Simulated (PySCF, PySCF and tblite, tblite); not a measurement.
# C2H6FSi2−: a path driven as pyramidal inversion, and NMR exchange, part 2 of 2

PySCF and tblite. Atoms count from 0. The steps go on from the part before.

## Step 8: Shieldings, start: B3LYP/pcSseg-1

What the job is given:

```
{"job": {"kind": "nmr", "xc": "B3LYP", "basis": "pcSseg-1", "pop": false}, "charge": -1, "multiplicity": 1}
F     -2.755127    -0.334828    -1.141237
Si    -2.042333    -0.278195     0.416475
C     -0.386460     0.581006    -0.027536
C      0.775803     0.357932     0.938097
Si     1.162593    -0.143089    -0.831645
H     -1.617914    -1.728280     0.421007
H     -0.527376     1.641839    -0.264928
H      0.608417    -0.418746     1.679133
H      1.238571     1.232511     1.393467
H      2.209194     0.655547    -1.489161
H      1.340057    -1.563025    -1.119636
```

The log of the run:

```text
coarse grid: 10232 points
cycle   1  E = -758.5003030472  dE =  2.762e-01  |g| = 7.819e-01  |ddm| = 3.093e+00
cycle   2  E = -758.2510670946  dE =  2.492e-01  |g| = 1.333e+00  |ddm| = 2.985e+00
cycle   3  E = -758.6396034113  dE = -3.885e-01  |g| = 5.936e-02  |ddm| = 2.031e+00
cycle   4  E = -758.6401187029  dE = -5.153e-04  |g| = 5.317e-02  |ddm| = 1.936e-01
cycle   5  E = -758.6408666314  dE = -7.479e-04  |g| = 1.499e-02  |ddm| = 7.637e-02
cycle   6  E = -758.6409118152  dE = -4.518e-05  |g| = 3.167e-03  |ddm| = 2.010e-02
cycle   7  E = -758.6409142256  dE = -2.410e-06  |g| = 7.833e-04  |ddm| = 5.121e-03
final grid: 90104 points
cycle   8  E = -758.6742953147  dE = -1.174e-05  |g| = 4.775e-03  |ddm| = 1.543e-02
cycle   9  E = -758.6742849586  dE =  1.036e-05  |g| = 7.800e-03  |ddm| = 1.246e-02
cycle  10  E = -758.6743008438  dE = -1.589e-05  |g| = 7.962e-04  |ddm| = 8.929e-03
cycle  11  E = -758.6743010105  dE = -1.668e-07  |g| = 1.744e-04  |ddm| = 1.257e-03
cycle  12  E = -758.6743010179  dE = -7.416e-09  |g| = 5.320e-05  |ddm| = 2.965e-04
cycle  13  E = -758.6743010186  dE = -6.964e-10  |g| = 1.322e-05  |ddm| = 8.942e-05
converged SCF energy = -758.6743010186

GIAO shielding tensors (ppm)
atom      isotropic    diamagn.    paramagn.     s11        s22        s33       span
  0 F      404.539     473.813     -69.274    303.350    366.142    544.123    240.773
  1 Si     264.856     875.300    -610.444     49.826    356.991    387.751    337.925
  2 C      168.340     252.598     -84.258    133.708    171.131    200.182     66.473
  3 C      189.045     251.121     -62.076    165.171    184.851    217.113     51.942
  4 Si     498.056     881.351    -383.294    383.126    444.617    666.425    283.299
  5 H       25.819      30.761      -4.942     23.056     26.715     27.687      4.631
  6 H       30.886      31.815      -0.929     26.339     28.018     38.300     11.961
  7 H       31.757      31.784      -0.027     26.477     28.630     40.166     13.689
  8 H       31.586      31.207       0.379     25.757     27.624     41.376     15.619
  9 H       28.551      30.795      -2.243     22.641     26.390     36.624     13.983
 10 H       30.240      31.348      -1.108     24.832     28.490     37.398     12.566
```

It took 9.2 s on 1 thread of Arm Neoverse V1, shared host; peak memory 0.69 GiB.

In short: HOMO 0.35 eV, LUMO 3.97 eV.

## Step 9: Shieldings, saddle of leg 1: B3LYP/pcSseg-1

What the job is given:

```
{"job": {"kind": "nmr", "xc": "B3LYP", "basis": "pcSseg-1", "pop": false}, "charge": -1, "multiplicity": 1}
F     -3.440713    -0.283496    -0.477691
Si    -2.011900    -0.441889     0.348754
C     -0.653277     0.616113     0.005661
C      0.711954     0.397166     0.519091
Si     1.749493     0.167051    -1.083706
H     -2.092366    -1.848896     0.702119
H     -0.823014     1.584899    -0.451027
H      0.749013    -0.455314     1.209626
H      1.090606     1.279026     1.051339
H      3.118269     0.273542    -0.520539
H      1.601934    -1.288202    -1.303627
```

The log of the run:

```text
coarse grid: 10232 points
cycle   1  E = -758.4238907494  dE =  3.054e-01  |g| = 8.116e-01  |ddm| = 3.090e+00
cycle   2  E = -757.9015695776  dE =  5.223e-01  |g| = 1.521e+00  |ddm| = 4.157e+00
cycle   3  E = -758.5971696919  dE = -6.956e-01  |g| = 2.060e-01  |ddm| = 3.537e+00
cycle   4  E = -758.6007101419  dE = -3.540e-03  |g| = 1.706e-01  |ddm| = 5.302e-01
cycle   5  E = -758.6084591650  dE = -7.749e-03  |g| = 3.530e-02  |ddm| = 1.783e-01
cycle   6  E = -758.6088699675  dE = -4.108e-04  |g| = 1.193e-02  |ddm| = 8.717e-02
cycle   7  E = -758.6089139159  dE = -4.395e-05  |g| = 2.672e-03  |ddm| = 1.719e-02
cycle   8  E = -758.6089161823  dE = -2.266e-06  |g| = 7.442e-04  |ddm| = 5.821e-03
final grid: 90104 points
cycle   9  E = -758.6418608931  dE = -1.401e-05  |g| = 3.464e-03  |ddm| = 1.672e-02
cycle  10  E = -758.6418556337  dE =  5.259e-06  |g| = 5.517e-03  |ddm| = 9.312e-03
cycle  11  E = -758.6418631039  dE = -7.470e-06  |g| = 1.533e-03  |ddm| = 7.114e-03
cycle  12  E = -758.6418638504  dE = -7.466e-07  |g| = 2.532e-04  |ddm| = 2.280e-03
cycle  13  E = -758.6418638667  dE = -1.625e-08  |g| = 5.779e-05  |ddm| = 3.709e-04
cycle  14  E = -758.6418638674  dE = -6.798e-10  |g| = 1.995e-05  |ddm| = 1.019e-04
converged SCF energy = -758.6418638674

GIAO shielding tensors (ppm)
atom      isotropic    diamagn.    paramagn.     s11        s22        s33       span
  0 F      372.197     470.626     -98.429    337.193    364.178    415.218     78.025
  1 Si     254.768     879.435    -624.667    153.701    283.837    326.768    173.067
  2 C       52.697     257.414    -204.717    -88.048     92.462    153.677    241.724
  3 C      162.904     245.844     -82.939    142.708    160.663    185.342     42.633
  4 Si     436.940     878.789    -441.849    331.044    466.579    513.197    182.153
  5 H       24.950      30.344      -5.394     22.097     24.721     28.032      5.936
  6 H       24.411      31.285      -6.874     19.654     26.013     27.566      7.912
  7 H       28.371      31.714      -3.342     24.071     27.887     33.156      9.085
  8 H       31.200      30.461       0.739     24.830     29.812     38.958     14.128
  9 H       28.019      31.066      -3.047     24.865     26.974     32.219      7.354
 10 H       29.611      31.296      -1.685     24.727     29.188     34.918     10.191
```

Wall time 8.9 s (1 thread of Arm Neoverse V1, shared host); peak memory 0.69 GiB.

In short: HOMO 0.41 eV, LUMO 2.49 eV.

## Step 10: Shieldings, end: B3LYP/pcSseg-1

What the job is given:

```
{"job": {"kind": "nmr", "xc": "B3LYP", "basis": "pcSseg-1", "pop": false}, "charge": -1, "multiplicity": 1}
F     -3.394835    -0.376083    -0.358951
Si    -1.772766    -0.658130    -0.114275
C     -0.732233     0.737064     0.195671
C      0.701956     0.619772     0.480943
Si     1.856749     0.105538    -1.020109
H     -1.867938    -1.935507     0.574667
H     -1.011009     1.669428    -0.295488
H      0.869552    -0.137363     1.256189
H      1.090161     1.570455     0.857557
H      3.063197    -0.386551    -0.276311
H      1.240745    -1.209639    -1.379758
```

The log of the run:

```text
coarse grid: 10232 points
cycle   1  E = -758.4384515585  dE =  2.453e-01  |g| = 7.890e-01  |ddm| = 3.060e+00
cycle   2  E = -758.0034293244  dE =  4.350e-01  |g| = 1.419e+00  |ddm| = 3.036e+00
cycle   3  E = -758.5910842249  dE = -5.877e-01  |g| = 2.270e-01  |ddm| = 2.548e+00
cycle   4  E = -758.6005526225  dE = -9.468e-03  |g| = 1.593e-01  |ddm| = 5.249e-01
cycle   5  E = -758.6072247501  dE = -6.672e-03  |g| = 3.592e-02  |ddm| = 1.478e-01
cycle   6  E = -758.6076262486  dE = -4.015e-04  |g| = 1.276e-02  |ddm| = 6.395e-02
cycle   7  E = -758.6076766004  dE = -5.035e-05  |g| = 3.330e-03  |ddm| = 1.686e-02
cycle   8  E = -758.6076793837  dE = -2.783e-06  |g| = 1.200e-03  |ddm| = 4.199e-03
final grid: 90104 points
cycle   9  E = -758.6408907391  dE = -1.344e-05  |g| = 3.148e-03  |ddm| = 1.803e-02
cycle  10  E = -758.6408900430  dE =  6.961e-07  |g| = 3.610e-03  |ddm| = 8.479e-03
cycle  11  E = -758.6408932932  dE = -3.250e-06  |g| = 5.839e-04  |ddm| = 4.331e-03
cycle  12  E = -758.6408933632  dE = -6.993e-08  |g| = 1.259e-04  |ddm| = 6.518e-04
cycle  13  E = -758.6408933648  dE = -1.630e-09  |g| = 9.383e-05  |ddm| = 2.891e-04
cycle  14  E = -758.6408933674  dE = -2.640e-09  |g| = 3.036e-05  |ddm| = 1.497e-04
cycle  15  E = -758.6408933678  dE = -3.298e-10  |g| = 7.240e-06  |ddm| = 7.854e-05
converged SCF energy = -758.6408933678

GIAO shielding tensors (ppm)
atom      isotropic    diamagn.    paramagn.     s11        s22        s33       span
  0 F      365.544     470.688    -105.144    334.813    360.454    401.365     66.551
  1 Si     241.019     879.409    -638.390     78.812    275.522    368.724    289.911
  2 C       12.892     257.287    -244.395   -144.343     28.143    154.876    299.219
  3 C      148.350     247.360     -99.010    103.706    164.519    176.824     73.118
  4 Si     247.719     877.999    -630.280   -161.751    358.976    545.931    707.682
  5 H       24.267      30.460      -6.192     21.532     25.286     25.984      4.453
  6 H       22.880      31.127      -8.247     14.500     26.580     27.559     13.059
  7 H       26.433      31.989      -5.556     22.618     25.539     31.141      8.523
  8 H       31.698      30.680       1.019     27.740     30.059     37.297      9.557
  9 H       25.351      31.000      -5.649     21.250     24.822     29.980      8.730
 10 H       28.339      31.088      -2.749     21.020     29.069     34.928     13.907
```

Wall time 9.3 s (1 thread of Arm Neoverse V1, shared host); peak memory 0.69 GiB.

Key values: HOMO 0.56 eV, LUMO 2.17 eV.

## Step 11: Kinetics and line shapes

What the job is given:

```
{"job": {"smiles": "F[SiH-]C1C[SiH2]1", "charge": -1, "mult": 1, "motion": "inversion", "what": "anion", "atoms": [1], "drives": [{"terms": [["t", [5, 0, 2, 1], 0.3333333333333333], ["t", [0, 2, 5, 1], 0.3333333333333333], ["t", [2, 5, 0, 1], 0.3333333333333333]], "neg": true, "n": 8}], "study": "path", "level": {"kind": "nmr", "xc": "B3LYP", "basis": "pcSseg-1"}, "fields": [100, 300, 500], "first": 1, "seed": 816, "refine": {"xc": "PBE0", "basis": "def2-SVP"}, "kind": "path"}, "charge": -1, "multiplicity": 1}
F     -2.755127    -0.334828    -1.141237
Si    -2.042333    -0.278195     0.416475
C     -0.386460     0.581006    -0.027536
C      0.775803     0.357932     0.938097
Si     1.162593    -0.143089    -0.831645
H     -1.617914    -1.728280     0.421007
H     -0.527376     1.641839    -0.264928
H      0.608417    -0.418746     1.679133
H      1.238571     1.232511     1.393467
H      2.209194     0.655547    -1.489161
H      1.340057    -1.563025    -1.119636
```

The log of the run:

```text
stationary points (kcal/mol above the start)
  n  kind          group   xTB      DFT    lowest mode
  0  minimum      C1       0.00     0.00      62.1
  1  saddle       C1      14.66    20.13    -144.4
  2  minimum      C1      12.90    20.44      48.8

GFN2-xTB energies: T/K, barrier G, reaction G (kcal/mol), k forward, k back (1/s)
 150.00    13.90    11.83   1.76e-08   3.06e+09
 200.00    13.82    11.65    0.00326   1.77e+10
 250.00    13.75    11.46          5   5.23e+10
 298.15    13.68    11.27        586   1.07e+11
 350.00    13.61    11.07   2.32e+04    1.9e+11
 400.00    13.56    10.88   3.27e+05   2.89e+11
 500.00    13.48    10.52   1.34e+07    5.3e+11

B3LYP/pcSseg-1 + D3(BJ) energies: T/K, barrier G, reaction G (kcal/mol), k forward, k back (1/s)
 150.00    19.37    19.37   1.89e-16   3.17e+12
 200.00    19.29    19.19   3.45e-09   3.23e+12
 250.00    19.22    19.00   8.29e-05   3.37e+12
 298.15    19.15    18.81     0.0574   3.53e+12
 350.00    19.08    18.61       8.91   3.72e+12
 400.00    19.02    18.42        336    3.9e+12
 500.00    18.95    18.06   5.46e+04   4.26e+12
```

Barriers by level (kcal/mol; entropies in cal/(mol K)). Zero-point and thermal terms come from xTB in every row. ΔG‡ leaves symmetry out; the rate counts one path; effective ΔG‡, where given, is the barrier that would give that rate by Eyring's equation alone:

| level | ΔE‡ | with zero-point | ΔH‡ | ΔS‡ | ΔG‡ (298 K) | ΔE of reaction | k at 298 K (1/s) | effective ΔG‡ |
| --- | --- | --- | --- | --- | --- | --- | --- | --- |
| GFN2-xTB | 14.66 | 14.01 | 14.10 | 1.4 | 13.68 | 12.90 | 5.9e+02 | 13.68 |
| B3LYP/pcSseg-1 + D3(BJ) | 20.13 | 19.48 | 19.57 | 1.4 | 19.15 | 20.44 | – | – |

Where the barrier is not positive, the rates in the log have no meaning.

## Step 12: Summary of results

What follows sums up all 2 parts.

| quantity | value |
| --- | --- |
| barrier (GFN2-xTB) | ΔE‡ 14.7 kcal/mol |
| xTB's saddle at B3LYP/pcSseg-1 + D3(BJ) | 20.1 kcal/mol from the start, 19.5 with zero-point energy |
| stages that failed or stayed incomplete | 1 |

**Reading.** On the xTB geometries B3LYP/pcSseg-1 + D3(BJ) finds no proper saddle: the saddle lies below the end, so these points are not stationary on its surface. No rate or coalescence follows from it. It was not proven that each saddle links the two ends. The DFT refinement failed, so xTB geometries stand. Bonds changed along the way.
